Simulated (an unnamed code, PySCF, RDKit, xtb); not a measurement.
# Isomers of C3H8N2Si3, a sample narrowed down

Which of a sample of isomers of C3H8N2Si3 is the most stable in the gas at 298.15 K, and what are its properties? The sample is small against all isomers, and the most stable one of this formula need not be in it.

Plan: many cheap relaxations first (GFN2-xTB), then density-functional screening, relaxation at B3LYP-D3(BJ)/def2-SVP, vibrations (at GFN2-xTB) and a final energy. The numbers are computed, not measured.

1 further run of the same task is left out (set aside as unsound or not needed).

## Step 1: Candidates

Isomers were taken from a list of plausible structures; this is a sample, not all of them. That gives 5 candidates.

```
label                          SMILES     spin
 c057     N#CC[Si]([SiH3])([SiH3])C#N  singlet
 c168  C#C[Si@@H](C#N)N([SiH3])[SiH3]  singlet
 c437    N#C[Si@@H](C#C[SiH3])N[SiH3]  singlet
 c901     C#C[SiH2]N([SiH3])[SiH2]C#N  singlet
 c922  C=C1[SiH2]N([SiH3])[Si@@H]1C#N  singlet
```

Candidates are built by distance geometry, with a force field where one applies, in up to four conformers (letters a to d).

## Step 2: First filter: tight binding

All 15 starts are relaxed the same way. One of them, c057a (taken from a list of plausible isomers, embedded by distance geometry and MMFF94), in full:

Contents of start.xyz:

```xyz
16
c057a
C     -0.233706    -1.569406    -1.958600
C     -1.171235    -0.516983    -1.532125
C     -1.982317     1.613791     0.483411
N      0.553282    -2.379031    -2.238759
N     -2.820648     2.434774     0.745434
Si    -0.770322     0.297098     0.016379
Si     1.277792     1.314298    -0.076203
Si    -0.698603    -1.189918     1.772648
H     -2.206311    -0.949829    -1.503061
H     -1.189436     0.220905    -2.364653
H      2.318532     0.251779    -0.279052
H      1.287610     2.226309    -1.205294
H      1.578589     2.017967     1.241025
H     -2.018019    -1.900902     1.805484
H      0.383810    -2.223343     1.494154
H     -0.407278    -0.521905     3.071880
```

Launch:

```bash
$ xtb start.xyz --gfn 2 --opt
```

The log of the run, cut to the lines that bear on the results:

```text
* xtb version 6.7.1
[...]
          :  # basis functions                  58          :
[...]
          :  # electrons                        42          :
[...]
          :  Hamiltonian                  GFN2-xTB          :
[...]
          :  net charge                          0          :
          :  unpaired electrons                  0          :
[...]
   *** convergence criteria satisfied after 15 iterations ***
[...]
   *** GEOMETRY OPTIMIZATION CONVERGED AFTER 17 ITERATIONS ***
[...]
   *** convergence criteria satisfied after 3 iterations ***
[...]
         ::                     SUMMARY                     ::
         :::::::::::::::::::::::::::::::::::::::::::::::::::::
         :: total energy             -21.417789509906 Eh    ::
         :: gradient norm              0.000592167139 Eh/a0 ::
         :: HOMO-LUMO gap              3.363061335424 eV    ::
         ::.................................................::
         :: SCC energy               -21.769219499483 Eh    ::
         :: -> isotropic ES            0.045411424399 Eh    ::
         :: -> anisotropic ES          0.002649091715 Eh    ::
         :: -> anisotropic XC          0.036935042304 Eh    ::
         :: -> dispersion             -0.014431716394 Eh    ::
         :: repulsion energy           0.351429989578 Eh    ::
         :: add. restraining           0.000000000000 Eh    ::
         :: total charge              -0.000000000000 e     ::
         :::::::::::::::::::::::::::::::::::::::::::::::::::::
[...]
        21        2.0000           -0.3823958             -10.4055 (HOMO)
        22                         -0.2588056              -7.0425 (LUMO)
[...]
          | TOTAL ENERGY              -21.417789509906 Eh   |
          | GRADIENT NORM               0.000592167139 Eh/α |
          | HOMO-LUMO GAP               3.363061335424 eV   |
           -------------------------------------------------
[...]
```

## Step 3: What the search left

15 of the 15 relaxations converged; 2 ended on a minimum already found. 13 distinct structures remain:

```
label  start                    SMILES after     spin  energy (kcal/mol)
c922b  drawn  C=C1[SiH2]N([SiH3])[Si@@H]1C#N  singlet                0.0
c901c  drawn     C#C[SiH2]N([SiH3])[SiH2]C#N  singlet                9.0
c901d  drawn     C#C[SiH2]N([SiH3])[SiH2]C#N  singlet                9.3
c901a  drawn     C#C[SiH2]N([SiH3])[SiH2]C#N  singlet                9.3
c901b  drawn     C#C[SiH2]N([SiH3])[SiH2]C#N  singlet                9.4
c168b  drawn  C#C[Si@@H](C#N)N([SiH3])[SiH3]  singlet               10.0
c168a  drawn  C#C[Si@@H](C#N)N([SiH3])[SiH3]  singlet               10.2
c437d  drawn    N#C[Si@@H](C#C[SiH3])N[SiH3]  singlet               19.8
c437c  drawn    N#C[Si@@H](C#C[SiH3])N[SiH3]  singlet               20.1
c437a  drawn    N#C[Si@@H](C#C[SiH3])N[SiH3]  singlet               20.2
c437b  drawn    N#C[Si@@H](C#C[SiH3])N[SiH3]  singlet               20.3
c057a  drawn     N#CC[Si]([SiH3])([SiH3])C#N  singlet               46.4
c057b  drawn     N#CC[Si]([SiH3])([SiH3])C#N  singlet               47.4
```

## Step 4: Second filter: single points

A choice of the minima (the low ones first, few conformers of a pattern, up to a cap) and the lowest that fell apart get a single point at r2SCAN-D4/def2-SVP on the tight-binding geometry, and one at HF/STO-3G for comparison. The lowest singlets are also tried as triplets at the same geometry (label ending in t). Within 30 kcal/mol but not screened, among others: c901a, c901b, c437a, c437b. The first, c922b:

Contents of input.yaml:

```yaml
basis:
  gaussian: {orbitals: def2-SVP}
crystal:
  periodic: [false, false, false]
  atoms:
    - {symbol: C, position_ang: [0.402360, -2.300905, 1.367384]}
    - {symbol: C, position_ang: [0.196627, -1.207544, 0.654472]}
    - {symbol: C, position_ang: [2.577141, -0.233218, -1.182756]}
    - {symbol: N, position_ang: [-0.169897, 0.842214, -0.645905]}
    - {symbol: N, position_ang: [3.353702, -0.530955, -1.970955]}
    - {symbol: Si, position_ang: [-1.306851, -0.437920, -0.217409]}
    - {symbol: Si, position_ang: [-0.409656, 2.244057, -1.634032]}
    - {symbol: Si, position_ang: [1.296450, 0.232084, 0.096763]}
    - {symbol: H, position_ang: [1.369325, -2.553714, 1.778929]}
    - {symbol: H, position_ang: [-0.389444, -3.006219, 1.576005]}
    - {symbol: H, position_ang: [-2.379770, 0.061210, 0.641795]}
    - {symbol: H, position_ang: [-1.832553, -1.147929, -1.383130]}
    - {symbol: H, position_ang: [0.538913, 3.256778, -1.167962]}
    - {symbol: H, position_ang: [-0.164512, 1.911553, -3.039780]}
    - {symbol: H, position_ang: [-1.797694, 2.661159, -1.433700]}
    - {symbol: H, position_ang: [1.938377, 1.141170, 1.044074]}
hamiltonian: {xc: {name: r2SCAN}, dispersion: d4}
scf: {lower_state_search: off}
```

Launch:

```bash
$ dft run input.yaml --threads 4 --pin off --max-ram 7830MiB --events-out events.jsonl --progress --plain --runs-dir runs
```

The log of the run, cut to the lines that bear on the results:

```text
Warning: RAYON_NUM_THREADS=4 ignored (pool sized by the plan → 4); use --threads N
Functional definition: r2SCAN
  name "r2SCAN"
[...]
1870 factors; their error is unknown
[...]
mean field -29836.56891467 eV, -1096.4736836612 hartree, gradient 6.0e-6 eV, S^2 0.000000; 0 other end points of the search recorded, 0 dependent functions left out
reference -29836.56892752 eV, -1096.4736841336 hartree; 41, 41 occupied and 123, 123 virtual orbitals, 1870 factors
Total energy: -29836.71087317 eV, -1096.4789005401 hartree
Checks for a lower state left out: stability, starts, cluster_reference, orbital_swaps, neighbouring_geometries, increment
```

Wall time 2.7 s (4 threads of Arm Neoverse V2, shared host); peak memory 0.25 GiB.

Relative energies in kcal/mol, each column from its lowest structure that stays in one piece:

```
 label                          SMILES     spin  GFN2-xTB  HF/STO-3G  r2SCAN-D4/def2-SVP
 c922b  C=C1[SiH2]N([SiH3])[Si@@H]1C#N  singlet       0.0        0.0                 0.0
 c901c     C#C[SiH2]N([SiH3])[SiH2]C#N  singlet       9.0       19.1                23.3
 c168a  C#C[Si@@H](C#N)N([SiH3])[SiH3]  singlet      10.2       20.8                25.0
 c901d     C#C[SiH2]N([SiH3])[SiH2]C#N  singlet       9.3       21.6                25.3
 c168b  C#C[Si@@H](C#N)N([SiH3])[SiH3]  singlet      10.0       23.3                26.8
 c437c    N#C[Si@@H](C#C[SiH3])N[SiH3]  singlet      20.1       17.4                27.2
 c437d    N#C[Si@@H](C#C[SiH3])N[SiH3]  singlet      19.8       17.8                27.5
c922bt  C=C1[SiH2]N([SiH3])[Si@@H]1C#N  triplet         –          –                88.8
c901ct     C#C[SiH2]N([SiH3])[SiH2]C#N  triplet         –          –               137.5
c168at  C#C[Si@@H](C#N)N([SiH3])[SiH3]  triplet         –          –               138.7
```

Measured from c922b, GFN2-xTB misplaces c168b by 17 kcal/mol against r2SCAN-D4/def2-SVP, so minima dropped on its energies alone could hide the lowest isomer.

## Step 5: Refinement at B3LYP-D3(BJ)/def2-SVP

3 candidates are relaxed at B3LYP-D3(BJ)/def2-SVP (chosen among the lowest in one piece). The first, c922b:

input.yaml: that of step 4 with these lines changed.

```diff
@@ -1,3 +1 @@
-basis:
-  gaussian: {orbitals: def2-SVP}
 crystal:
@@ -9,3 +7,3 @@
     - {symbol: N, position_ang: [-0.169897, 0.842214, -0.645905]}
-    - {symbol: N, position_ang: [3.353702, -0.530955, -1.970955]}
+    - {symbol: "N", position_ang: [3.353702, -0.530955, -1.970955]}
     - {symbol: Si, position_ang: [-1.306851, -0.437920, -0.217409]}
@@ -21,3 +19,11 @@
     - {symbol: H, position_ang: [1.938377, 1.141170, 1.044074]}
-hamiltonian: {xc: {name: r2SCAN}, dispersion: d4}
-scf: {lower_state_search: off}
+basis:
+  gaussian:
+    orbitals: def2-SVP
+hamiltonian:
+  xc: {name: B3LYP}
+  dispersion: d3bj
+scf:
+  lower_state_search: off
+relax:
+  f_tol: 0.006
```

Launch:

```bash
$ dft run input.yaml --threads 4 --pin off --max-ram 7830MiB --events-out events.jsonl --progress --plain --runs-dir runs
```

The log of the run, cut to the lines that bear on the results:

```text
Warning: RAYON_NUM_THREADS=4 ignored (pool sized by the plan → 4); use --threads N
[...]
Functional definition: B3LYP
  name "B3LYP"
[...]
1768 factors; integrals over basis functions are off by at most 5.5e-4 eV
[...]
mean field -29843.93458624 eV, -1096.7443670990 hartree, gradient 5.5e-6 eV, S^2 0.000000; 0 other end points of the search recorded, 0 dependent functions left out
[...]
Atom 12 at     0.733599     3.214165    -1.444144 Å, force    -0.000685    -0.000590    -0.000417 eV/Å
Atom 13 at    -0.522510     1.981557    -3.120075 Å, force     0.000163     0.000438     0.001013 eV/Å
Atom 14 at    -1.687882     2.984734    -1.256253 Å, force     0.000769    -0.000227    -0.000316 eV/Å
Atom 15 at     1.879979     1.119574     1.103119 Å, force     0.000106    -0.000097    -0.000008 eV/Å
Dipole moment:    -0.552703    -0.049051     0.534497 e Å
Checks for a lower state left out: stability, starts, cluster_reference, orbital_swaps, neighbouring_geometries, increment
```

It took 79 s on 4 threads of Arm Neoverse V2, shared host; peak memory 0.48 GiB.

Energy change by step (eV): 0.0000, -0.1846, -0.1978, -0.1979, -0.1921, -0.2007, -0.2007, -0.2009, -0.2010, -0.2011, -0.2012, -0.2012, -0.2014, -0.2016, -0.2017, -0.2017, -0.2018, -0.2018, -0.2019, -0.2019, -0.2019, -0.2020, -0.2020, -0.2020, -0.2020, -0.2020.

After the run. Bond lengths: C1–C2 1.338 Å, C3–N5 1.162 Å, C2–Si6 1.891 Å, N4–Si6 1.781 Å, N4–Si7 1.751 Å, C2–Si8 1.876 Å, C3–Si8 1.869 Å, N4–Si8 1.753 Å, C1–H9 1.097 Å, C1–H10 1.097 Å, Si6–H11 1.492 Å, Si6–H12 1.492 Å, Si7–H13 1.490 Å, Si7–H14 1.492 Å, Si7–H15 1.492 Å, Si8–H16 1.485 Å. Some angles: C1–C2–Si6 136.4°, C1–C2–Si8 135.4°, Si6–C2–Si8 88.2°, N5–C3–Si8 179.2°, C2–Si6–N4 87.3°, Si6–N4–Si7 132.5°, Si6–N4–Si8 95.8°, Si7–N4–Si8 131.7°, C2–Si8–C3 113.5°, C2–Si8–N4 88.6°.

## Step 6: Ranking at B3LYP-D3(BJ)/def2-SVP

```
label     spin  r2SCAN-D4/def2-SVP (kcal/mol)  B3LYP-D3(BJ)/def2-SVP, relaxed (kcal/mol)   time
c922b  singlet                            0.0                                        0.0   79 s
c901c  singlet                           23.3                                       21.5   93 s
c168a  singlet                           25.0                                       22.1  3 min
```

c922b: Bond lengths: C1–C2 1.338 Å, C3–N5 1.162 Å, C2–Si6 1.891 Å, N4–Si6 1.781 Å, N4–Si7 1.751 Å, C2–Si8 1.876 Å, C3–Si8 1.869 Å, N4–Si8 1.753 Å, C1–H9 1.097 Å, C1–H10 1.097 Å, Si6–H11 1.492 Å, Si6–H12 1.492 Å, Si7–H13 1.490 Å, Si7–H14 1.492 Å, Si7–H15 1.492 Å, Si8–H16 1.485 Å. Some angles: C1–C2–Si6 136.4°, C1–C2–Si8 135.4°, Si6–C2–Si8 88.2°, N5–C3–Si8 179.2°, C2–Si6–N4 87.3°, Si6–N4–Si7 132.5°, Si6–N4–Si8 95.8°, Si7–N4–Si8 131.7°, C2–Si8–C3 113.5°, C2–Si8–N4 88.6°.

c901c: Bond lengths: C1–C2 1.217 Å, C3–N5 1.161 Å, C2–Si6 1.832 Å, N4–Si6 1.763 Å, N4–Si7 1.768 Å, C3–Si8 1.870 Å, N4–Si8 1.741 Å, C1–H9 1.075 Å, Si6–H10 1.487 Å, Si6–H11 1.487 Å, Si7–H12 1.489 Å, Si7–H13 1.490 Å, Si7–H14 1.490 Å, Si8–H15 1.483 Å, Si8–H16 1.483 Å. Some angles: C1–C2–Si6 175.5°, N5–C3–Si8 178.6°, C2–Si6–N4 108.8°, Si6–N4–Si7 119.4°, Si6–N4–Si8 118.8°, Si7–N4–Si8 121.2°, C3–Si8–N4 110.3°, C2–C1–H9 179.7°, C2–Si6–H10 108.7°, C2–Si6–H11 110.6°.

c168a: Bond lengths: C1–C2 1.217 Å, C3–N4 1.161 Å, C2–Si6 1.826 Å, C3–Si6 1.869 Å, N5–Si6 1.733 Å, N5–Si7 1.769 Å, N5–Si8 1.771 Å, C1–H9 1.075 Å, Si6–H10 1.481 Å, Si7–H11 1.490 Å, Si7–H12 1.490 Å, Si7–H13 1.489 Å, Si8–H14 1.491 Å, Si8–H15 1.488 Å, Si8–H16 1.488 Å. Some angles: C1–C2–Si6 178.9°, N4–C3–Si6 177.6°, C2–Si6–C3 107.2°, C2–Si6–N5 109.7°, C3–Si6–N5 109.6°, Si6–N5–Si7 119.4°, Si6–N5–Si8 121.7°, Si7–N5–Si8 118.7°, C2–C1–H9 179.8°, C2–Si6–H10 111.2°.

## Step 7: Harmonic analysis of the finalists

The lowest few in one piece go on as finalists. In this search the thermal terms come from GFN2-xTB at its own nearest minimum. The first, c922b:

Contents of start.xyz:

```xyz
16
c922b
C      0.425437    -2.340144     1.389493
C      0.200464    -1.235248     0.669988
C      2.587819    -0.236109    -1.093865
N     -0.185730     0.865043    -0.698376
N      3.420643    -0.534618    -1.846581
Si    -1.268294    -0.474533    -0.246832
Si    -0.425280     2.303791    -1.666812
Si     1.233520     0.226372     0.107873
H      1.408177    -2.570159     1.819875
H     -0.359808    -3.080876     1.586596
H     -2.426093    -0.042977     0.589308
H     -1.791524    -1.248751    -1.409522
H      0.733599     3.214165    -1.444144
H     -0.522510     1.981557    -3.120075
H     -1.687882     2.984734    -1.256253
H      1.879979     1.119574     1.103119
```

Launch:

```bash
$ xtb start.xyz --gfn 2 --ohess tight
```

The log of the run, cut to the lines that bear on the results:

```text
[...]
         ::                     SUMMARY                     ::
         :::::::::::::::::::::::::::::::::::::::::::::::::::::
         :: total energy             -21.491659585507 Eh    ::
         :: gradient norm              0.000186595494 Eh/a0 ::
         :: HOMO-LUMO gap              3.341608785808 eV    ::
         ::.................................................::
         :: SCC energy               -21.815191606734 Eh    ::
         :: -> isotropic ES            0.062508547370 Eh    ::
         :: -> anisotropic ES          0.004602983643 Eh    ::
         :: -> anisotropic XC          0.022246977951 Eh    ::
         :: -> dispersion             -0.015872860868 Eh    ::
         :: repulsion energy           0.323532021228 Eh    ::
         :: add. restraining           0.000000000000 Eh    ::
         :: total charge              -0.000000000000 e     ::
         :::::::::::::::::::::::::::::::::::::::::::::::::::::
[...]
          | TOTAL ENERGY              -21.491659585506 Eh   |
          | TOTAL ENTHALPY            -21.384691381107 Eh   |
          | TOTAL FREE ENERGY         -21.435565076525 Eh   |
          | GRADIENT NORM               0.000186492751 Eh/α |
[...]
```

## Step 8: Zero-point energy and free-energy terms

As xtb prints them, at 298.15 K, with its own treatment of low modes:

```
label                                    SMILES     spin  lowest mode (cm⁻¹)  zero-point (kcal/mol)  G − E (kcal/mol)
c922b  [CH2][C]1[SiH2][N]([SiH3])[SiH]1[C][N] ‡  singlet                 18i                   58.9              35.2
c901c               C#C[SiH2]N([SiH3])[SiH2]C#N  singlet                  16                   56.4              31.8
c168a            C#C[Si@@H](C#N)N([SiH3])[SiH3]  singlet                  13                   56.2              31.1
```

‡ marks the bonded skeleton alone, with all bonds drawn single: no Lewis structure was assigned that passes a check against the bond lengths.

c922b keeps an imaginary mode, a small one that points to a nearly free motion; the harmonic terms are rough for it.

## Step 9: The final energy

Each finalist gets a single point at CCSD(T)/def2-SVP + MP2/def2-TZVPP - MP2/def2-SVP.

c922b, CCSD(T)/def2-SVP:

Contents of input.yaml:

```yaml
crystal:
  periodic: [false, false, false]
  atoms:
    - {symbol: C, position_ang: [0.425437, -2.340144, 1.389493]}
    - {symbol: C, position_ang: [0.200464, -1.235248, 0.669988]}
    - {symbol: C, position_ang: [2.587819, -0.236109, -1.093865]}
    - {symbol: "N", position_ang: [-0.185730, 0.865043, -0.698376]}
    - {symbol: "N", position_ang: [3.420643, -0.534618, -1.846581]}
    - {symbol: Si, position_ang: [-1.268294, -0.474533, -0.246832]}
    - {symbol: Si, position_ang: [-0.425280, 2.303791, -1.666812]}
    - {symbol: Si, position_ang: [1.233520, 0.226372, 0.107873]}
    - {symbol: H, position_ang: [1.408177, -2.570159, 1.819875]}
    - {symbol: H, position_ang: [-0.359808, -3.080876, 1.586596]}
    - {symbol: H, position_ang: [-2.426093, -0.042977, 0.589308]}
    - {symbol: H, position_ang: [-1.791524, -1.248751, -1.409522]}
    - {symbol: H, position_ang: [0.733599, 3.214165, -1.444144]}
    - {symbol: H, position_ang: [-0.522510, 1.981557, -3.120075]}
    - {symbol: H, position_ang: [-1.687882, 2.984734, -1.256253]}
    - {symbol: H, position_ang: [1.879979, 1.119574, 1.103119]}
basis:
  gaussian: {orbitals: def2-SVP}
correlation: {method: ccsd_t, frozen_orbitals: {"N": 1, H: 0, Si: 5, C: 1}}
```

Launch:

```bash
$ dft run input.yaml --threads 4 --pin off --max-ram 7830MiB --events-out events.jsonl --progress --plain --runs-dir runs
```

The log of the run, cut to the lines that bear on the results:

```text
Warning: RAYON_NUM_THREADS=4 ignored (pool sized by the plan → 4); use --threads N
Functional definition: HF
  name "HF"
[...]
1627 factors; integrals over basis functions are off by at most 1.3e-3 eV
[...]
mean field -29757.32965691 eV, -1093.5616946490 hartree, gradient 2.2e-6 eV, S^2 0.000000; 0 other end points of the search recorded, 0 dependent functions left out; unrestricted orbitals would lower it
20 core orbitals not correlated: weight in the atoms' cores, before any rotation towards them, 1.000 or more for the frozen orbitals, at most 0.000 for the correlated occupied ones
reference -29757.32965691 eV, -1093.5616946490 hartree; 21, 21 occupied and 123, 123 virtual orbitals, 1627 factors
second order -26.71473214 eV of doubles, -0.00000000 eV of singles
cycle   1  -27.46750384 eV  change   -7.5e-1 eV  update   1.4e-1
[...]
cycle   9  -28.64884842 eV  change    3.7e-6 eV  update   4.8e-5
perturbative correction -1.10713326 eV, -0.0406863970 hartree
Total energy: -29787.08563860 eV, -1094.6552068066 hartree
```

It took 43 s on 4 threads of Arm Neoverse V2, shared host; peak memory 1.6 GiB.

## Step 10: c922b at MP2/def2-TZVPP

input.yaml: that of step 9 with these lines changed.

```diff
@@ -20,3 +20,6 @@
 basis:
-  gaussian: {orbitals: def2-SVP}
-correlation: {method: ccsd_t, frozen_orbitals: {"N": 1, H: 0, Si: 5, C: 1}}
+  gaussian:
+    orbitals: def2-TZVPP
+correlation:
+  method: mp2
+  frozen_orbitals: {"N": 1, H: 0, Si: 5, C: 1}
```

Launch:

```bash
$ dft run input.yaml --threads 4 --pin off --max-ram 7830MiB --events-out events.jsonl --progress --plain --runs-dir runs
```

The log of the run, cut to the lines that bear on the results:

```text
Warning: RAYON_NUM_THREADS=4 ignored (pool sized by the plan → 4); use --threads N
Functional definition: HF
  name "HF"
[...]
2310 factors; integrals over basis functions are off by at most 9.1e-4 eV
[...]
mean field -29772.99662368 eV, -1094.1374450583 hartree, gradient 2.6e-6 eV, S^2 0.000000; 0 other end points of the search recorded, 0 dependent functions left out; unrestricted orbitals would lower it
20 core orbitals not correlated: weight in the atoms' cores, before any rotation towards them, 1.000 or more for the frozen orbitals, at most 0.000 for the correlated occupied ones
reference -29772.99662368 eV, -1094.1374450583 hartree; 21, 21 occupied and 352, 352 virtual orbitals, 2310 factors
second order -32.92027951 eV of doubles, -0.00000000 eV of singles
Total energy: -29805.91690319 eV, -1095.3472430162 hartree
```

Run time: 16 s. Hardware: 4 threads of Arm Neoverse V2, shared host; peak memory 1.6 GiB.

[end of part 1 of 2]
